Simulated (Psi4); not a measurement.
# C4H10Zn (diethylzinc (DEZ)) at TPSS/6-31G(d) (spherical functions)

What is the vertical ionisation energy of C4H10Zn (diethylzinc (DEZ)) at TPSS/6-31G* (spherical functions)? 

Program for the calculation: Psi4 1.11.

### Step 1. The structure to begin with

The species is C4H10Zn (15 atoms), meant as a singlet with charge 0. As SMILES, `CC[Zn]CC`. Geometry: relaxed at PBE0-D4/def2-TZVP.

Bond lengths: C1–C2 1.529 Å, C2–Zn3 1.958 Å, Zn3–C4 1.958 Å, C4–C5 1.529 Å, C1–H6 1.094 Å, C1–H7 1.096 Å, C1–H8 1.094 Å, C2–H9 1.096 Å, C2–H10 1.096 Å, C4–H11 1.096 Å, C4–H12 1.096 Å, C5–H13 1.094 Å, C5–H14 1.096 Å, C5–H15 1.094 Å. Some angles: C1–C2–Zn3 115.4°, C2–Zn3–C4 179.9°, Zn3–C4–C5 115.4°, C1–C2–H9 109.9°, C1–C2–H10 109.9°, Zn3–C2–H9 107.9°, Zn3–C2–H10 107.9°, C2–C1–H6 112.0°, C2–C1–H7 112.0°, C2–C1–H8 112.0°.

### Step 2. A single-point energy at TPSS/6-31G(d) (spherical functions)

The input, input.json:

```json
{
  "schema_name": "qcschema_input",
  "schema_version": 1,
  "molecule": {
    "schema_name": "qcschema_molecule",
    "schema_version": 2,
    "symbols": ["C", "C", "Zn", "C", "C", "H", "H", "H", "H", "H", "H", "H", "H", "H", "H"],
    "geometry": [0.44459587, 3.74203567, 3.41541541, 1.96342544, 1.29659779, 3.17296355, 0.98513313, -0.90684177, 0.3663801, 0.0007181, -3.10442318, -2.44262219, -2.18705563, -2.13841408, -4.06317573, -1.56949314, 3.37609021, 3.69983809, 1.07767301, 4.89388044, 5.01537093, 0.60480685, 4.92224523, 1.7263971, 1.81748189, 0.1987425, 4.92370031, 3.97749555, 1.73456071, 2.96443227, -0.46825524, -4.96444281, -1.66025668, 1.67348476, -3.41099345, -3.62568523, -1.7567083, -0.31471499, -4.93513316, -2.65018971, -3.44519749, -5.60112934, -3.91311258, -1.87914366, -2.95645762],
    "molecular_charge": 0,
    "molecular_multiplicity": 1,
    "fix_symmetry": "c1",
    "fix_com": true,
    "fix_orientation": true
  },
  "driver": "energy",
  "model": {
    "method": "tpss",
    "basis": "6-31G*"
  },
  "keywords": {
    "puream": true,
    "e_convergence": 1e-09,
    "d_convergence": 1e-08,
    "scf_type": "pk",
    "dft_radial_points": 99,
    "dft_spherical_points": 590,
    "scf_properties": ["LOWDIN_CHARGES", "QUADRUPOLE", "WIBERG_LOWDIN_INDICES"]
  }
}
```

Command:

```sh
$ psi4 --qcschema input.json -n 1 --memory 1600MB
```

stdout:

```text
[...]
  Running in c1 symmetry.
[...]
  Nuclear repulsion =  319.733305810763966
[...]
  Multiplicity = 1
[...]
  Nalpha       = 32
  Nbeta        = 32
[...]
    Number of basis functions: 110
[...]
   @RKS iter   1: -1934.95232756001974   -7.58017e-01   2.81964e-02 DIIS/ADIIS
[...]
   @RKS iter  14: -1937.53118858928156   -1.59162e-12   2.83968e-09 DIIS
[...]
    Orbital Energies [Eh]
    ---------------------
    Doubly Occupied:
       1A   -346.299610     2A    -41.782231     3A    -36.782581
       4A    -36.781367     5A    -36.781037     6A     -9.975897
       7A     -9.975896     8A     -9.962377     9A     -9.962361
      10A     -4.633574    11A     -3.041253    12A     -3.040578
      13A     -3.039976    14A     -0.677388    15A     -0.674828
      16A     -0.547027    17A     -0.540624    18A     -0.390550
      19A     -0.385529    20A     -0.382175    21A     -0.371453
      22A     -0.350543    23A     -0.348579    24A     -0.348188
      25A     -0.346933    26A     -0.346569    27A     -0.313531
      28A     -0.301040    29A     -0.295270    30A     -0.287087
      31A     -0.243199    32A     -0.191280
[...]
  @RKS Final Energy: -1937.53118858928156
   => Energetics <=
    Nuclear Repulsion Energy =            319.7333058107639658
    One-Electron Energy =               -3329.9856174158494468
    Two-Electron Energy =                1169.3930131466727289
    DFT Exchange-Correlation Energy =     -96.6718901308687322
    Empirical Dispersion Energy =           0.0000000000000000
    VV10 Nonlocal Energy =                  0.0000000000000000
    Total Energy =                      -1937.5311885892815553
[...]
 Multipole Moments:
 ------------------------------------------------------------------------------------
     Multipole            Electronic (a.u.)      Nuclear  (a.u.)        Total (a.u.)
 ------------------------------------------------------------------------------------
 L = 1.  Multiply by 2.5417464519 to convert [e a0] to [Debye]
 Dipole X            :        -29.6260601           29.6772797            0.0512196
 Dipole Y            :         27.2723631          -27.3194492           -0.0470861
 Dipole Z            :        -11.0189693           11.0379659            0.0189966
 Magnitude           :                                                    0.0721208
 L = 2.  Multiply by 1.3450342976 to convert [e a0^2] to [Debye ang]
 Quadrupole XX       :       -164.5620745          133.6861095          -30.8759650
 Quadrupole XY       :        -50.8001502           50.3692609           -0.4308893
[...]
```

The result, in JSON:

```text
{
 "driver": "energy",
 "model": {
  "method": "tpss",
  "basis": "6-31G*"
 },
 "success": true,
 "return_result": -1937.5311885892816,
 "properties": {
  "calcinfo_nbasis": 110,
  "calcinfo_nmo": 110,
  "calcinfo_nalpha": 32,
  "calcinfo_nbeta": 32,
  "calcinfo_natom": 15,
  "nuclear_repulsion_energy": 319.73330581076397,
  "return_energy": -1937.5311885892816,
  "scf_one_electron_energy": -3329.9856174158494,
  "scf_two_electron_energy": 1169.3930131466727,
  "scf_xc_energy": -96.67189013086873,
  "scf_dipole_moment": [0.051219608891774016, -0.04708607131876974, 0.018996568559751736],
  "scf_total_energy": -1937.5311885892816,
  "scf_iterations": 14
 }
}
```

Wall time 69 s (1 thread of Intel Xeon 6975P-C (Granite Rapids), shared host); peak memory 0.61 GiB.

### Step 3. The doublet cation at the same level

The input, input.json:

```json
{
 "schema_name": "qcschema_input",
 "schema_version": 1,
 "molecule": {
  "schema_name": "qcschema_molecule",
  "schema_version": 2,
  "symbols": ["C", "C", "Zn", "C", "C", "H", "H", "H", "H", "H", "H", "H", "H", "H", "H"],
  "geometry": [0.44459587, 3.74203567, 3.41541541, 1.96342544, 1.29659779, 3.17296355, 0.98513313, -0.90684177, 0.3663801, 0.0007181, -3.10442318, -2.44262219, -2.18705563, -2.13841408, -4.06317573, -1.56949314, 3.37609021, 3.69983809, 1.07767301, 4.89388044, 5.01537093, 0.60480685, 4.92224523, 1.7263971, 1.81748189, 0.1987425, 4.92370031, 3.97749555, 1.73456071, 2.96443227, -0.46825524, -4.96444281, -1.66025668, 1.67348476, -3.41099345, -3.62568523, -1.7567083, -0.31471499, -4.93513316, -2.65018971, -3.44519749, -5.60112934, -3.91311258, -1.87914366, -2.95645762],
  "molecular_charge": 1,
  "molecular_multiplicity": 2,
  "fix_symmetry": "c1"
 },
 "driver": "energy",
 "model": {
  "method": "tpss",
  "basis": "6-31G*"
 },
 "keywords": {
  "reference": "uks",
  "puream": true,
  "e_convergence": 1e-09,
  "d_convergence": 1e-08,
  "scf_type": "pk",
  "dft_radial_points": 99,
  "dft_spherical_points": 590,
  "maxiter": 100
 }
}
```

Command:

```sh
$ psi4 --qcschema input.json -n 1 --memory 1600MB
```

stdout:

```text
[...]
  Running in c1 symmetry.
[...]
  Nuclear repulsion =  319.733305810763966
[...]
  Multiplicity = 2
[...]
  Nalpha       = 32
  Nbeta        = 31
[...]
    Number of basis functions: 110
[...]
   @UKS iter   1: -1934.82858560749855   -6.34276e-01   2.77480e-02 ADIIS/DIIS
[...]
   @UKS iter  17: -1937.23830002466525   -7.04858e-12   8.67373e-09 DIIS
[...]
   @S^2 Observed:                7.570494185E-01
[...]
    Orbital Energies [Eh]
    ---------------------
    Alpha Occupied:
       1A   -346.537708     2A    -42.017653     3A    -37.018735
       4A    -37.016898     5A    -37.016586     6A    -10.200984
       7A    -10.200967     8A    -10.160589     9A    -10.160587
      10A     -4.871969    11A     -3.282448    12A     -3.277966
      13A     -3.277343    14A     -0.887243    15A     -0.882395
      16A     -0.754413    17A     -0.746369    18A     -0.621908
      19A     -0.611386    20A     -0.601894    21A     -0.583954
      22A     -0.583696    23A     -0.582625    24A     -0.561969
      25A     -0.555062    26A     -0.553345    27A     -0.516572
      28A     -0.507246    29A     -0.487304    30A     -0.483647
      31A     -0.464611    32A     -0.433365
[...]
  @UKS Final Energy: -1937.23830002466525
   => Energetics <=
    Nuclear Repulsion Energy =            319.7333058107639658
    One-Electron Energy =               -3316.0518772855266434
    Two-Electron Energy =                1155.4395553837503030
    DFT Exchange-Correlation Energy =     -96.3592839336526339
    Empirical Dispersion Energy =           0.0000000000000000
    VV10 Nonlocal Energy =                  0.0000000000000000
    Total Energy =                      -1937.2383000246652500
[...]
 Multipole Moments:
 ------------------------------------------------------------------------------------
     Multipole            Electronic (a.u.)      Nuclear  (a.u.)        Total (a.u.)
 ------------------------------------------------------------------------------------
 L = 1.  Multiply by 2.5417464519 to convert [e a0] to [Debye]
 Dipole X            :          4.1328689           -4.1161669            0.0167020
 Dipole Y            :         -3.8043805            3.7891400           -0.0152405
 Dipole Z            :          1.5370096           -1.5309259            0.0060838
 Magnitude           :                                                    0.0234145
[...]
```

The result, in JSON:

```text
{
 "driver": "energy",
 "model": {
  "method": "tpss",
  "basis": "6-31G*"
 },
 "success": true,
 "return_result": -1937.2383000246653,
 "properties": {
  "calcinfo_nbasis": 110,
  "calcinfo_nmo": 110,
  "calcinfo_nalpha": 32,
  "calcinfo_nbeta": 31,
  "calcinfo_natom": 15,
  "nuclear_repulsion_energy": 319.73330581076397,
  "return_energy": -1937.2383000246653,
  "scf_one_electron_energy": -3316.0518772855266,
  "scf_two_electron_energy": 1155.4395553837503,
  "scf_xc_energy": -96.35928393365263,
  "scf_dipole_moment": [0.0167019579697536, -0.015240521166529408, 0.006083757915262389],
  "scf_total_energy": -1937.2383000246653,
  "scf_iterations": 17
 }
}
```

Wall time 2.1 min (1 thread of Intel Xeon 6975P-C (Granite Rapids), shared host); peak memory 0.61 GiB.

### Step 4. Summary of results

Level: TPSS/6-31G* (spherical functions).

| quantity | value |
| --- | --- |
| singlet C4H10Zn: total energy | -1937.53119 Eh |
| singlet C4H10Zn: dipole moment | 0.18 D |
| singlet C4H10Zn: HOMO energy | -5.21 eV |
| singlet C4H10Zn: LUMO energy | -0.33 eV |
| singlet C4H10Zn: HOMO–LUMO gap | 4.88 eV |
| doublet cation: total energy | -1937.23830 Eh |
| doublet cation: HOMO energy (highest over α and β) | -11.79 eV |
| doublet cation: LUMO energy (lowest over α and β) | -10.69 eV |
| doublet cation: ⟨S²⟩ | 0.757 |
| vertical ionisation energy (to the doublet cation) | 7.970 eV |

In words: Removing an electron at fixed nuclei costs 7.97 eV (769 kJ/mol). The negative HOMO energy of the first species, 5.21 eV, lies 2.76 eV below that difference.
